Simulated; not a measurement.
# GeN2H4 (SMILES [NH2][Ge][NH2]): PBE0/def2-SVPD

Aim: the vertical ionisation energy of GeN2H4 at PBE0/def2-SVPD, from 2 runs. 

The calculation is run with an electronic-structure code.

43 further runs of the same task are left out: 43 set aside as unsound or not needed. Runs told in other sessions of the task aren't counted.

**1. Starting point**

The species is GeN2H4 (7 atoms), meant as a singlet with charge 0. SMILES: `[NH2][Ge][NH2]`. The coordinates come from a PBE0-D4/def2-TZVP relaxation. This is one conformer, not always the lowest.

Bond lengths: N1–Ge2 1.827 Å, Ge2–N3 1.827 Å, N1–H4 1.006 Å, N1–H5 1.008 Å, N3–H6 1.008 Å, N3–H7 1.006 Å. Angles: N1–Ge2–N3 97.3°, Ge2–N1–H4 120.9°, Ge2–N1–H5 126.9°, Ge2–N3–H6 126.9°, Ge2–N3–H7 120.9°, H4–N1–H5 112.3°, H6–N3–H7 112.3°.

**2. The energy at PBE0/def2-SVPD**

File molecule.yaml:

```yaml
basis:
  gaussian: {orbitals: def2-SVPD}
crystal:
  periodic: [false, false, false]
  atoms:
    - {symbol: N, position_ang: [-1.179700, 0.092100, -0.683900]}
    - {symbol: Ge, position_ang: [-0.069700, -1.237600, -0.102500]}
    - {symbol: "N", position_ang: [1.194700, -0.165000, 0.665000]}
    - {symbol: H, position_ang: [-2.029900, -0.124000, -1.176400]}
    - {symbol: H, position_ang: [-1.047800, 1.084700, -0.566600]}
    - {symbol: H, position_ang: [1.191600, 0.842500, 0.702200]}
    - {symbol: H, position_ang: [2.002000, -0.560700, 1.116500]}
hamiltonian: {xc: {name: PBE0}}
accuracy: high
output: {orbitals: {seedname: orbitals}}
```

The run is started by

```
$ dft run molecule.yaml --threads 1 --pin off --max-ram 3480MiB --events-out events.jsonl --progress --plain --runs-dir runs
```

Output:

```text
Warning: RAYON_NUM_THREADS=1 ignored (pool sized by the plan → 1); use --threads N
Functional definition: PBE0
  name "PBE0"
  parameter a = 0.25
  parameter kappa = 0.804
  parameter beta = 0.06672455060314922
  exchange = (1 - a)*pbe_x(kappa = kappa, mu = beta*pi^2/3) + a*exact_x
  correlation = pbe_c(beta = beta)
2230 factors; integrals over basis functions are off by at most 4.5e-9 eV
mean field evaluation 1: about -59534.0601 eV, gradient 7.2e1 eV
mean field evaluation 2: about -59510.7337 eV, gradient 1.2e2 eV
mean field evaluation 4: about -59544.5041 eV, gradient 3.2e0 eV
mean field evaluation 8: about -59544.6083 eV, gradient 1.4e-1 eV
mean field evaluation 16: about -59544.6083 eV, gradient 1.9e-5 eV
mean field -59544.60829423 eV, -2188.2239940279 hartree, gradient 1.9e-8 eV, S^2 0.000000; 0 other end points of the search recorded, 0 dependent functions left out
reference -59544.60829686 eV, -2188.2239941246 hartree; 25, 25 occupied and 85, 85 virtual orbitals, 2230 factors
Total energy: -59544.60829686 eV, -2188.2239941246 hartree
```

It took 7.2 s on 1 thread of Intel Xeon Platinum 8488C (Sapphire Rapids), shared host; peak memory 0.4 GiB.

**3. The doublet cation, same level**

File run.yaml:

```yaml
crystal:
  periodic: [false, false, false]
  atoms:
    - {symbol: "N", position_ang: [-1.179700, 0.092100, -0.683900]}
    - {symbol: Ge, position_ang: [-0.069700, -1.237600, -0.102500]}
    - {symbol: N, position_ang: [1.194700, -0.165000, 0.665000]}
    - {symbol: H, position_ang: [-2.029900, -0.124000, -1.176400]}
    - {symbol: H, position_ang: [-1.047800, 1.084700, -0.566600]}
    - {symbol: H, position_ang: [1.191600, 0.842500, 0.702200]}
    - {symbol: H, position_ang: [2.002000, -0.560700, 1.116500]}
basis:
  gaussian: {orbitals: def2-SVPD}
total_charge: 1
output: {orbitals: {seedname: orbitals}}
hamiltonian: {xc: {name: PBE0}}
accuracy: high
magnetization: {spin_polarized: true, initial_magnetization: 1}
```

The run is started by

```
$ dft run run.yaml --threads 1 --pin off --max-ram 3480MiB --events-out events.jsonl --progress --plain --runs-dir runs
```

Output (excerpt; [...] marks lines left out):

```text
Warning: RAYON_NUM_THREADS=1 ignored (pool sized by the plan → 1); use --threads N
[... 7 set-up lines as earlier in the session ...]
2230 factors; integrals over basis functions are off by at most 4.5e-9 eV
mean field evaluation 1: about -59512.5376 eV, gradient 7.3e1 eV
mean field evaluation 2: about -59442.6072 eV, gradient 1.3e2 eV
mean field evaluation 4: about -59535.2153 eV, gradient 7.1e0 eV
mean field evaluation 8: about -59535.4491 eV, gradient 4.5e-1 eV
mean field evaluation 16: about -59535.4503 eV, gradient 1.2e-2 eV
mean field evaluation 32: about -59535.5257 eV, gradient 2.3e-8 eV
mean field -59535.52566408 eV, -2187.8902135264 hartree, gradient 4.8e-8 eV, S^2 0.776470; 4 other end points of the search recorded, 0 dependent functions left out
reference -59535.52566692 eV, -2187.8902136305 hartree; 25, 24 occupied and 85, 86 virtual orbitals, 2230 factors
Total energy: -59535.52566692 eV, -2187.8902136305 hartree
```

Wall time 35 s (1 thread of Intel Xeon Platinum 8488C (Sapphire Rapids), shared host); peak memory 0.55 GiB.

**4. What came out**

Level: PBE0/def2-SVPD.

```
                                          quantity           value
                      singlet GeN2H4: total energy  -2188.22399 Eh
                       singlet GeN2H4: HOMO energy        -6.86 eV
                       singlet GeN2H4: LUMO energy        -0.69 eV
                     singlet GeN2H4: HOMO–LUMO gap         6.17 eV
                      doublet cation: total energy  -2187.89021 Eh
doublet cation: HOMO energy (highest over α and β)       -13.08 eV
 doublet cation: LUMO energy (lowest over α and β)       -11.21 eV
                              doublet cation: ⟨S²⟩           0.776
vertical ionisation energy (to the doublet cation)        9.083 eV
```

**Reading.** Removing an electron at fixed nuclei costs 9.08 eV (209 kcal/mol). −ε(HOMO) before ionisation, 6.86 eV, is 2.22 eV below this ionisation energy.
